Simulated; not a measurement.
# Ru: one candidate structure, part 3 of 3

Where does Ru go from the start given, O type (P6_3/mmc, No. 194)?

DFT PBE, scalar-relativistic, plane waves, PAW. Earlier steps stand in the parts before.

### Step 5. Relaxing cell and atoms

input.yaml

```yaml
crystal:
  lattice:
    - [2.6869569608, 0.0, 0.0]
    - [-1.3434784804, 2.3269729869, 0.0]
    - [0.0, 0.0, 9.3008049065]
  atoms:
    - { symbol: Ru, position: [0.3333333333, 0.6666666667, 0.1131521535] }
    - { symbol: Ru, position: [0.6666666667, 0.3333333333, 0.6131521535] }
    - { symbol: Ru, position: [0.3333333333, 0.6666666667, 0.3868478465] }
    - { symbol: Ru, position: [0.6666666667, 0.3333333333, 0.8868478465] }
basis:
  ecutwfc: 420
kpoints:
  mp_grid: { grid: [21, 21, 6] }
hamiltonian:
  xc: pbe
scf:
  occupations: { method: gaussian, width: 0.1 }
output:
  forces: true
  stress: true
  eigenvalues: true
relax:
  adjacent_minimum: "off"
  f_tol: 0.01
  max_steps: 80
  cell: { stress_tol: 0.05 }
```

The program printed:

```text
Warning: RAYON_NUM_THREADS=1 ignored (pool sized by the plan → 1); use --threads N
Engine: dft, x86_64-unknown-linux-gnu
Pseudopotentials: kind: paw
Pseudopotential: Ru, paw, valence charge 16, recommended cutoff 420 eV (normal), Ru.paw
Functional definition: PBE
  parameter kappa = 0.804
  parameter beta = 0.06672455060314922
  exchange = pbe_x(kappa = kappa, mu = beta*pi^2/3)
  correlation = pbe_c(beta = beta)
Crystal: 4 atoms, lattice volume = 58.153 Å³
Basis set: ecut = 420 eV, 1153 PW (Γ), exchange–correlation on 36×36×128 points (8 copies of the dense FFT grid, shifted against one another)
Bands: 39, of which v1, the nominal top of the filled ones, is band 32 counted from 1 (31 counted from 0)
Symmetry: 24 space group operations
Space group: P63/mmc (ITA 194), of the structure as read, at distance tolerance 3.9e-5 Å
k-points: 192 of 2646
Non-local potential: Ru, projectors of the file, l = 0: 3, l = 1: 2, l = 2: 2, l = 3: 1
PAW form: soft (Blöchl's): semilocal exchange-correlation on the pseudo side does not see the compensation charge
PAW one-centre angular grid: Ru, 590 points (default); XC on 64 Gauss nodes
Initial density: superposition of atomic densities (neutral atoms: chi_scale 0, normalization atom), corrected by the library's trained network
Initial wavefunctions: pseudopotential atomic-orbital guess
Functional: x = pbe(κ = 0.804, μ = 0.2195149727645171), c = pbe(β = 0.06672455060314922)
SCF iter   1: F=—  HF=-23512.930603 eV  |F-HF|=—  |Δ(HF+E_count)|=         —  Δρ=1.38e-2  dr2=3.40e-2  ethr=1.77e-3  ⟨swp⟩=5.2  Hψ=25647  notcnv=0
preconditioner: auto → Kerker (q_TF=auto, 2.772 Å⁻¹)  [metal: Δε(μ)=0.004 eV  Ē_g=4.922 eV  σ=0.100 eV  W_gap=0.02  n_scr=14 (ndim 8)  ℏωp=27.5 eV  f_vac=0.000  D(μ)=6.34/eV (n_scr^D=78)]
SCF iter   2: F=—  HF=-23512.928612 eV  |F-HF|=—  |Δ(HF+E_count)|=   1.99e-3  Δρ=7.24e-3  dr2=1.09e-2  ethr=5.32e-5  ⟨swp⟩=2.3  Hψ=12648  notcnv=0
SCF iter   3: F=—  HF=-23512.927812 eV  |F-HF|=—  |Δ(HF+E_count)|=   7.99e-4  Δρ=8.81e-4  dr2=3.19e-4  ethr=1.71e-5  ⟨swp⟩=2.3  Hψ=10671  notcnv=0
SCF iter   4: F=—  HF=-23512.927789 eV  |F-HF|=—  |Δ(HF+E_count)|=   2.39e-5  Δρ=1.76e-4  dr2=2.33e-5  ethr=4.98e-7  ⟨swp⟩=2.3  Hψ=11069  notcnv=0
SCF iter   5: F=—  HF=-23512.927794 eV  |F-HF|=—  |Δ(HF+E_count)|=   5.72e-6  Δρ=5.61e-5  dr2=2.05e-6  ethr=3.64e-8  ⟨swp⟩=2.0  Hψ=10722  notcnv=0
SCF iter   6: F=—  HF=-23512.927794 eV  |F-HF|=—  |Δ(HF+E_count)|=   2.34e-8  Δρ=1.31e-5  dr2=1.06e-7  ethr=3.20e-9  ⟨swp⟩=2.0  Hψ=11151  notcnv=0
SCF iter   7: F=-23512.927794 eV  HF=-23512.927794 eV  |F-HF|=1.11e-9  |Δ(HF+E_count)|=   3.20e-9  Δρ=3.24e-6  dr2=5.68e-9  ethr=1.56e-10  ⟨swp⟩=6.7  Hψ=25954  notcnv=0
SCF 1 converged in 7 iterations: F = -23512.927794 eV  dr2 = 5.68e-9
relax step   1: F+E_penalty+E_count = -23512.92779419 eV  Δ(F+E_penalty+E_count) = +0.000e0 eV  max|allowed force component| = 1.218e-1 eV/Å  Δτ_max = 0.0000 Å  P = +0.258 GPa  Ω = 58.153 Å³  (7 SCF iters, dr2 threshold 1.00e-7 eV, accepted)
Crystal: 4 atoms, lattice volume = 58.349 Å³
Initial density: handed on by an earlier stage of this run
Initial wavefunctions: those handed on with the density
iter 1 solved again at ethr=6.12e-7 eV; its pass at ethr=3.10e-3 eV (dr2=3.92e-4 eV) is discarded
SCF iter   1: F=—  HF=-23512.929823 eV  |F-HF|=—  |Δ(HF+E_count)|=         —  Δρ=6.93e-4  dr2=3.81e-4  ethr=6.12e-7  ⟨swp⟩=2.0  Hψ=31077  notcnv=0
preconditioner: auto → Kerker (q_TF=auto, 2.771 Å⁻¹)  [metal: Δε(μ)=0.006 eV  Ē_g=4.913 eV  σ=0.100 eV  W_gap=0.04  n_scr=14 (ndim 8)  ℏωp=27.5 eV  f_vac=0.000  D(μ)=6.33/eV (n_scr^D=78)]
SCF iter   2: F=—  HF=-23512.929813 eV  |F-HF|=—  |Δ(HF+E_count)|=   1.03e-5  Δρ=4.24e-4  dr2=1.76e-4  ethr=5.95e-7  ⟨swp⟩=1.0  Hψ=7488  notcnv=0
SCF iter   3: F=—  HF=-23512.929781 eV  |F-HF|=—  |Δ(HF+E_count)|=   3.15e-5  Δρ=5.77e-5  dr2=3.01e-6  ethr=2.74e-7  ⟨swp⟩=2.0  Hψ=10561  notcnv=0
iter 4 did not close the SCF: its close was put off for the readings that it lacked (scf_convergence_deferred on its scf_iter line)
SCF iter   4: F=-23512.929781 eV  HF=-23512.929781 eV  |F-HF|=3.91e-8  |Δ(HF+E_count)|=   4.31e-7  Δρ=2.65e-5  dr2=2.67e-7  ethr=4.70e-9  ⟨swp⟩=2.0  Hψ=10606  notcnv=0
iter 5 did not close the SCF: its close was put off for the readings that it lacked (scf_convergence_deferred on its scf_iter line)
SCF iter   5: F=-23512.929781 eV  HF=-23512.929781 eV  |F-HF|=1.52e-8  |Δ(HF+E_count)|=   7.08e-9  Δρ=7.45e-6  dr2=3.40e-8  ethr=4.17e-10  ⟨swp⟩=2.1  Hψ=13327  notcnv=0
SCF iter   6: F=-23512.929781 eV  HF=-23512.929781 eV  |F-HF|=3.13e-10  |Δ(HF+E_count)|=   3.34e-9  Δρ=2.38e-6  dr2=1.51e-9  ethr=5.31e-11  ⟨swp⟩=1.8  Hψ=20302  notcnv=0
SCF 2 converged in 6 iterations: F = -23512.929781 eV  dr2 = 1.51e-9
relax step   2: F+E_penalty+E_count = -23512.92978066 eV  Δ(F+E_penalty+E_count) = -1.986e-3 eV  max|allowed force component| = 6.871e-2 eV/Å  Δτ_max = 0.0056 Å  P = -0.325 GPa  Ω = 58.349 Å³  energy of the carried Pulay correction = -8.359e-5 eV  (6 SCF iters, dr2 threshold 4.00e-7 eV, accepted)
Crystal: 4 atoms, lattice volume = 58.315 Å³
iter 1 solved again at ethr=1.26e-6 eV; its pass at ethr=3.10e-3 eV (dr2=8.09e-4 eV) is discarded
SCF iter   1: F=—  HF=-23512.930812 eV  |F-HF|=—  |Δ(HF+E_count)|=         —  Δρ=9.89e-4  dr2=8.29e-4  ethr=1.26e-6  ⟨swp⟩=2.0  Hψ=30019  notcnv=0
preconditioner: auto → Kerker (q_TF=auto, 2.771 Å⁻¹)  [metal: Δε(μ)=0.002 eV  Ē_g=4.926 eV  σ=0.100 eV  W_gap=0.01  n_scr=14 (ndim 8)  ℏωp=27.5 eV  f_vac=0.000  D(μ)=6.13/eV (n_scr^D=78)]
SCF iter   2: F=—  HF=-23512.930734 eV  |F-HF|=—  |Δ(HF+E_count)|=   7.79e-5  Δρ=6.02e-4  dr2=3.55e-4  ethr=1.26e-6  ⟨swp⟩=1.0  Hψ=7488  notcnv=0
SCF iter   3: F=—  HF=-23512.930699 eV  |F-HF|=—  |Δ(HF+E_count)|=   3.48e-5  Δρ=8.33e-5  dr2=8.98e-6  ethr=5.55e-7  ⟨swp⟩=2.0  Hψ=10538  notcnv=0
SCF iter   4: F=—  HF=-23512.930697 eV  |F-HF|=—  |Δ(HF+E_count)|=   2.04e-6  Δρ=3.68e-5  dr2=4.70e-7  ethr=1.40e-8  ⟨swp⟩=2.0  Hψ=13660  notcnv=0
iter 5 did not close the SCF: its close was put off for the readings that it lacked (scf_convergence_deferred on its scf_iter line)
SCF iter   5: F=-23512.930697 eV  HF=-23512.930697 eV  |F-HF|=7.65e-8  |Δ(HF+E_count)|=   1.50e-8  Δρ=1.11e-5  dr2=1.21e-7  ethr=7.35e-10  ⟨swp⟩=2.7  Hψ=13013  notcnv=0
SCF iter   6: F=-23512.930697 eV  HF=-23512.930697 eV  |F-HF|=5.75e-10  |Δ(HF+E_count)|=   2.28e-8  Δρ=3.77e-6  dr2=3.77e-9  ethr=1.90e-10  ⟨swp⟩=2.0  Hψ=24222  notcnv=0
SCF 3 converged in 6 iterations: F = -23512.930697 eV  dr2 = 3.77e-9
relax step   3: F+E_penalty+E_count = -23512.93069701 eV  Δ(F+E_penalty+E_count) = -9.163e-4 eV  max|allowed force component| = 2.624e-2 eV/Å  Δτ_max = 0.0073 Å  P = +0.304 GPa  Ω = 58.315 Å³  energy of the carried Pulay correction = -6.900e-5 eV  (6 SCF iters, dr2 threshold 4.00e-7 eV, accepted)
Crystal: 4 atoms, lattice volume = 58.384 Å³
iter 1 solved again at ethr=5.30e-8 eV; its pass at ethr=3.10e-3 eV (dr2=3.40e-5 eV) is discarded
SCF iter   1: F=—  HF=-23512.930748 eV  |F-HF|=—  |Δ(HF+E_count)|=         —  Δρ=2.01e-4  dr2=3.82e-5  ethr=5.30e-8  ⟨swp⟩=2.5  Hψ=30695  notcnv=0
preconditioner: auto → Kerker (q_TF=auto, 2.770 Å⁻¹)  [metal: Δε(μ)=0.004 eV  Ē_g=4.916 eV  σ=0.100 eV  W_gap=0.02  n_scr=14 (ndim 8)  ℏωp=27.5 eV  f_vac=0.000  D(μ)=6.18/eV (n_scr^D=78)]
SCF iter   2: F=—  HF=-23512.930775 eV  |F-HF|=—  |Δ(HF+E_count)|=   2.69e-5  Δρ=1.22e-4  dr2=1.64e-5  ethr=5.30e-8  ⟨swp⟩=1.0  Hψ=7488  notcnv=0
iter 3 did not close the SCF: its close was put off for the readings that it lacked (scf_convergence_deferred on its scf_iter line)
SCF iter   3: F=-23512.930771 eV  HF=-23512.930772 eV  |F-HF|=2.56e-7  |Δ(HF+E_count)|=   3.43e-6  Δρ=1.69e-5  dr2=3.72e-7  ethr=2.56e-8  ⟨swp⟩=2.0  Hψ=10567  notcnv=0
iter 4 did not close the SCF: its close was put off for the readings that it lacked (scf_convergence_deferred on its scf_iter line)
SCF iter   4: F=-23512.930771 eV  HF=-23512.930771 eV  |F-HF|=5.18e-9  |Δ(HF+E_count)|=   8.15e-8  Δρ=7.18e-6  dr2=2.18e-8  ethr=5.81e-10  ⟨swp⟩=2.0  Hψ=10593  notcnv=0
iter 5 did not close the SCF: its close was put off for the readings that it lacked (scf_convergence_deferred on its scf_iter line)
SCF iter   5: F=-23512.930771 eV  HF=-23512.930771 eV  |F-HF|=8.48e-10  |Δ(HF+E_count)|=   2.00e-9  Δρ=2.02e-6  dr2=2.16e-9  ethr=3.41e-11  ⟨swp⟩=2.5  Hψ=13551  notcnv=0
SCF iter   6: F=-23512.930771 eV  HF=-23512.930771 eV  |F-HF|=2.91e-11  |Δ(HF+E_count)|=  1.64e-10  Δρ=4.84e-7  dr2=1.16e-10  ethr=3.38e-12  ⟨swp⟩=1.5  Hψ=19009  notcnv=0
SCF 4 converged in 6 iterations: F = -23512.930771 eV  dr2 = 1.16e-10
relax step   4: F+E_penalty+E_count = -23512.93077148 eV  Δ(F+E_penalty+E_count) = -7.447e-5 eV  max|allowed force component| = 4.193e-3 eV/Å  Δτ_max = 0.0013 Å  P = -0.114 GPa  Ω = 58.384 Å³  energy of the carried Pulay correction = -9.876e-5 eV  (6 SCF iters, dr2 threshold 4.00e-7 eV, accepted)
Crystal: 4 atoms, lattice volume = 58.358 Å³
iter 1 solved again at ethr=1.00e-9 eV; its pass at ethr=3.10e-3 eV (dr2=6.42e-7 eV) is discarded
SCF iter   1: F=—  HF=-23512.930768 eV  |F-HF|=—  |Δ(HF+E_count)|=         —  Δρ=4.44e-5  dr2=8.85e-7  ethr=1.00e-9  ⟨swp⟩=3.0  Hψ=34966  notcnv=0
preconditioner: auto → Kerker (q_TF=auto, 2.771 Å⁻¹)  [metal: Δε(μ)=0.005 eV  Ē_g=4.919 eV  σ=0.100 eV  W_gap=0.03  n_scr=14 (ndim 8)  ℏωp=27.5 eV  f_vac=0.000  D(μ)=6.18/eV (n_scr^D=78)]
SCF iter   2: F=—  HF=-23512.930800 eV  |F-HF|=—  |Δ(HF+E_count)|=   3.14e-5  Δρ=2.69e-5  dr2=3.36e-7  ethr=1.00e-9  ⟨swp⟩=1.0  Hψ=7488  notcnv=0
iter 3 did not close the SCF: its close was put off for the readings that it lacked (scf_convergence_deferred on its scf_iter line)
SCF iter   3: F=-23512.930800 eV  HF=-23512.930800 eV  |F-HF|=9.64e-10  |Δ(HF+E_count)|=   6.10e-8  Δρ=4.31e-6  dr2=5.75e-9  ethr=5.26e-10  ⟨swp⟩=2.0  Hψ=10352  notcnv=0
iter 4 did not close the SCF: its close was put off for the readings that it lacked (scf_convergence_deferred on its scf_iter line)
SCF iter   4: F=-23512.930800 eV  HF=-23512.930800 eV  |F-HF|=3.64e-11  |Δ(HF+E_count)|=  3.20e-10  Δρ=8.51e-7  dr2=2.54e-10  ethr=8.98e-12  ⟨swp⟩=3.0  Hψ=14283  notcnv=0
iter 5 did not close the SCF: its close was put off for the readings that it lacked (scf_convergence_deferred on its scf_iter line)
SCF iter   5: F=-23512.930800 eV  HF=-23512.930800 eV  |F-HF|=7.28e-12  |Δ(HF+E_count)|=  2.18e-11  Δρ=2.26e-7  dr2=1.76e-11  ethr=1.00e-12  ⟨swp⟩=2.1  Hψ=10776  notcnv=0
SCF iter   6: F=-23512.930800 eV  HF=-23512.930800 eV  |F-HF|=3.64e-12  |Δ(HF+E_count)|=  3.64e-12  Δρ=4.74e-8  dr2=1.03e-12  ethr=1.00e-12  ⟨swp⟩=1.0  Hψ=15744  notcnv=0
SCF 5 converged in 6 iterations: F = -23512.930800 eV  dr2 = 1.03e-12
relax step   5: F+E_penalty+E_count = -23512.93079985 eV  Δ(F+E_penalty+E_count) = -2.837e-5 eV  max|allowed force component| = 6.829e-4 eV/Å  Δτ_max = 0.0001 Å  P = +0.003 GPa  Ω = 58.358 Å³  energy of the carried Pulay correction = -8.755e-5 eV  (6 SCF iters, dr2 threshold 1.33e-7 eV, accepted)
Initial wavefunctions: pseudopotential atomic-orbital guess (no wavefunctions were taken with the density)
iter 1 solved again at ethr=1.06e-7 eV; its pass at ethr=3.10e-3 eV (dr2=6.79e-5 eV) is discarded
SCF iter   1: F=—  HF=-23512.930859 eV  |F-HF|=—  |Δ(HF+E_count)|=         —  Δρ=1.13e-5  dr2=1.38e-8  ethr=1.06e-7  ⟨swp⟩=3.1  Hψ=46348  notcnv=0
eigensolver tolerance schedule: the retry pair's looser diagonalisation over-reported the residual by 4926.93 of it (diagonalisation noise at 0.20 of the residual, at the tolerance the schedule requests for it); recorded, not acted on — ethr = c·dr2/N_el stays at c = 1.0e-1
SCF iter   2: F=—  HF=-23512.930890 eV  |F-HF|=—  |Δ(HF+E_count)|=   3.06e-5  Δρ=6.15e-6  dr2=3.47e-9  ethr=2.15e-11  ⟨swp⟩=2.9  Hψ=16428  notcnv=0
SCF iter   3: F=—  HF=-23512.930890 eV  |F-HF|=—  |Δ(HF+E_count)|=  7.79e-10  Δρ=8.97e-7  dr2=7.47e-11  ethr=5.42e-12  ⟨swp⟩=2.6  Hψ=13536  notcnv=0
iter 4 did not close the SCF: its close was put off for the readings that it lacked (scf_convergence_deferred on its scf_iter line)
SCF iter   4: F=-23512.930890 eV  HF=-23512.930890 eV  |F-HF|=7.28e-12  |Δ(HF+E_count)|=  3.64e-11  Δρ=1.36e-7  dr2=3.58e-12  ethr=1.00e-12  ⟨swp⟩=1.0  Hψ=7488  notcnv=0
iter 5 did not close the SCF: its close was put off for the readings that it lacked (scf_convergence_deferred on its scf_iter line)
SCF iter   5: F=-23512.930890 eV  HF=-23512.930890 eV  |F-HF|=3.64e-12  |Δ(HF+E_count)|=  3.64e-12  Δρ=2.95e-8  dr2=2.53e-13  ethr=1.00e-12  ⟨swp⟩=1.0  Hψ=7488  notcnv=0
iter 6 did not close the SCF: its close was put off for the readings that it lacked (scf_convergence_deferred on its scf_iter line)
SCF iter   6: F=-23512.930890 eV  HF=-23512.930890 eV  |F-HF|=3.64e-12  |Δ(HF+E_count)|=    0.00e0  Δρ=5.30e-9  dr2=1.05e-14  ethr=1.00e-12  ⟨swp⟩=1.0  Hψ=7488  notcnv=0
iter 7 did not close the SCF: its close was put off for the readings that it lacked (scf_convergence_deferred on its scf_iter line)
SCF iter   7: F=-23512.930890 eV  HF=-23512.930890 eV  |F-HF|=0.00e0  |Δ(HF+E_count)|=  3.64e-12  Δρ=1.02e-9  dr2=3.21e-16  ethr=1.00e-12  ⟨swp⟩=1.0  Hψ=7488  notcnv=0
SCF iter   8: F=-23512.930890 eV  HF=-23512.930890 eV  |F-HF|=3.64e-12  |Δ(HF+E_count)|=    0.00e0  Δρ=3.07e-10  dr2=3.61e-17  ethr=1.00e-12  ⟨swp⟩=1.7  Hψ=16090  notcnv=0
SCF 6 converged in 8 iterations: F = -23512.930890 eV  dr2 = 3.61e-17
relax step   6: F+E_penalty+E_count = -23512.93088993 eV  Δ(F+E_penalty+E_count) = -9.008e-5 eV  max|allowed force component| = 6.934e-4 eV/Å  Δτ_max = 0.0000 Å  P = +0.001 GPa  Ω = 58.358 Å³  stress off target by 6.36e-3 GPa  SCF on the basis re-selected at this cell (its energy is not comparable with the rows above)  (8 SCF iters)
basis re-selected at this cell: Δ(F+E_penalty+E_count) = -9.008e-5 eV, ΔP = -0.002 GPa vs the last step (what re-selecting the basis moved, of the pressure what is left beyond the Pulay correction that the steps carried, after the strain that the cell walked since its last selection, with what the two solves' SCF thresholds leave and, on support functions, any second-order correction that the steps lacked; it is no measure of the basis error at this ecutwfc). This SCF's stress stands 6.36e-3 GPa from its target on what of the cell is left free (relax.cell.stress_tol is 5.00e-2 GPa) and its largest allowed force component is 6.93e-4 eV/Å (relax.f_tol is 1.00e-2 eV/Å): within both
SCF converged after 8 iterations
Free energy (F): -23512.930890 eV
Harris-Foulkes:  -23512.930890 eV  (|F-HF|=3.64e-12)
Internal energy: -23512.900007 eV  (E = F + TS)
E sigma→0 (E₀):  -23512.915449 eV
Entropy (-TS):   -0.030883 eV (-7.721 meV/atom)
Fermi energy:    21.459051 eV
--- Per-component energies (eV) ---
  E_band       = -325.737901
  E_kinetic    = 2057.178651
  E_local      = -5569.844368  (includes V_loc(G=0)·N_el)
  E_nonlocal   = 1375.391699
  E_hartree    = 1827.473562
  E_xc         = -760.573263
  E_vxc        = -954.674136  (∫ρ·V_xc dr)
  E_paw        = -13844.230880  (= ΣΔE_a)
  E_vpaw       = -888.736113  (= ΣTr[D̂ρ^β])
  E_aug_tail   = -0.000759  (compensation charges beyond the density's cutoff)
  E_ewald      = -8598.294650
  E_smearing   = -0.030883  (= −TS)
  E_closure    = -0.000000  (closes the sum)
  Σ components = -23512.930890   (vs F -23512.930890, Δ=0.00e0)
--- Forces (eV/Å), atoms counted from 1 ---
  atom   1  Ru     0.00000000     0.00000000    -0.00069342
  atom   2  Ru     0.00000000     0.00000000    -0.00069342
  atom   3  Ru     0.00000000     0.00000000     0.00069342
  atom   4  Ru     0.00000000     0.00000000     0.00069342
  max |Σ_I F_I| component: 1.16e-18 eV/Å
--- Stress (GPa, compression-positive) ---
       -0.001484       0.000000       0.000000
       -0.000000      -0.001484       0.000000
        0.000000       0.000000       0.006358
  P = ⅓ Tr σ = 0.0011 GPa (0.011 kbar)
--- Band table (eV; the first three rows and the last of 192) ---
  k-point 0: bands = ["-51.4145", "-51.3665", "-51.2859", "-51.2368", "-21.8493", "-21.4481", "-21.1812", "-20.9687", "-20.9687", "-20.9340", "-20.9340", "-20.8632", "-20.8632", "-20.8278", "-20.8278", "-20.7572", "14.0276", "15.3809", "15.5289", "16.1225", "17.8564", "17.8598", "18.9900", "18.9900", "19.1679", "19.1679", "19.2393", "19.2393", "19.4914", "19.4914", "20.0985", "20.9162", "20.9162", "21.7871", "21.7871", "22.0711", "22.0711", "22.1317", "23.2101"]
  k-point 1: bands = ["-51.4122", "-51.3714", "-51.2810", "-51.2392", "-21.8326", "-21.5051", "-21.1227", "-20.9669", "-20.9669", "-20.9373", "-20.9373", "-20.8598", "-20.8598", "-20.8297", "-20.8297", "-20.7755", "14.0890", "15.2038", "15.6059", "16.0778", "17.9055", "17.9367", "19.0022", "19.0022", "19.1655", "19.1655", "19.2426", "19.2426", "19.4706", "19.4706", "20.1783", "20.9526", "20.9526", "21.6279", "21.6279", "21.9446", "22.2511", "22.2511", "23.1591"]
  k-point 2: bands = ["-51.4053", "-51.3826", "-51.2696", "-51.2463", "-21.7836", "-21.6081", "-21.0155", "-20.9618", "-20.9618", "-20.9452", "-20.9452", "-20.8518", "-20.8518", "-20.8348", "-20.8348", "-20.8286", "14.2676", "14.8808", "15.7103", "15.9669", "18.0074", "18.0625", "19.0364", "19.0364", "19.1361", "19.1361", "19.2779", "19.2779", "19.4154", "19.4154", "20.4480", "21.0556", "21.0556", "21.4071", "21.4071", "21.4756", "22.5270", "22.5270", "23.0133"]
  k-point 191: bands = ["-51.2199", "-51.2199", "-51.1733", "-51.1733", "-21.6084", "-21.6084", "-21.5618", "-21.5618", "-21.5497", "-21.5497", "-21.3316", "-21.3316", "-21.1937", "-21.1937", "-20.9117", "-20.9117", "16.7942", "16.7942", "17.3013", "17.3013", "17.6196", "17.6196", "18.3058", "18.3058", "18.3388", "18.3388", "20.0572", "20.0572", "20.1865", "20.1865", "21.2158", "21.2158", "21.6064", "21.6064", "23.3086", "23.3086", "29.2252", "29.2252", "29.5838"]
--- Relaxed structure (5 steps of the walk, 5 accepted, 1 SCFs on fresh bases) ---
  F+E_penalty+E_count = -23512.93088993 eV   max|allowed force component| = 6.934e-4 eV/Å   (the final SCF, on the basis selected at the relaxed cell)
  cell:  # Å, volume = 58.3581 Å³
    - [2.6885081347099757, 0.0, 0.0]
    - [-1.3442540673549879, 2.3283163429399547, 0.0]
    - [0.0, 0.0, 9.322834264965508]
  atoms:
    - { symbol: Ru, position: [0.3333333333333334, 0.6666666666666669, 0.11190848298559718] }
    - { symbol: Ru, position: [0.6666666666666667, 0.3333333333333334, 0.6119084829855971] }
    - { symbol: Ru, position: [0.3333333333333334, 0.6666666666666669, 0.38809151701440286] }
    - { symbol: Ru, position: [0.6666666666666667, 0.3333333333333334, 0.888091517014403] }
```

Run time: 65 s. Hardware: 1 thread of an x86-64 CPU, shared host; peak memory 0.61 GiB.

Step by step:

```csv
step,energy from step 1 (eV/cell),largest force component (eV/Å),pressure (GPa),volume (Å³)
1,0.0000,0.1218,0.26,58.15
2,-0.0020,0.0687,-0.32,58.35
3,-0.0029,0.0262,0.30,58.31
4,-0.0030,0.0042,-0.11,58.38
5,-0.0030,0.0007,0.00,58.36
6,-0.0031,0.0007,0.00,58.36
```

Step 1 is the start. Step 6 repeats the geometry before it on a plane-wave basis chosen anew for that cell, so its energy need not be comparable with the rows above.

|  | before | after | change |
| --- | --- | --- | --- |
| a (Å) | 2.687 | 2.689 | +0.1 % |
| b (Å) | 2.687 | 2.689 | +0.1 % |
| c (Å) | 9.301 | 9.323 | +0.2 % |
| volume (Å³/atom) | 14.54 | 14.59 | +0.4 % |
| shortest distance (Å) | 2.546 | 2.575 | +1.1 % |
| space group (0.01 Å) | P6_3/mmc | P6_3/mmc | same |

Forces and stress were held to the start's 24 operations: a distortion of lower symmetry was not tested.

### Step 6. Results

What follows sums up all 3 parts. Changes of volume or cell count from the first structure of part 1.

| quantity | value |
| --- | --- |
| cell | a = 2.689 Å, b = 2.689 Å, c = 9.323 Å, α = 90.00°, β = 90.00°, γ = 120.00° |
| space group | P6_3/mmc (No. 194) |
| volume | 14.59 Å³/atom |
| gap on the mesh | none (metal) |

The space group stayed P6_3/mmc, and from the first guess the volume went from 15.09 to 14.59 Å³/atom. Where forces pass 15 eV/Å atoms stand far too close, the PAW spheres overlap strongly and those numbers are rough.
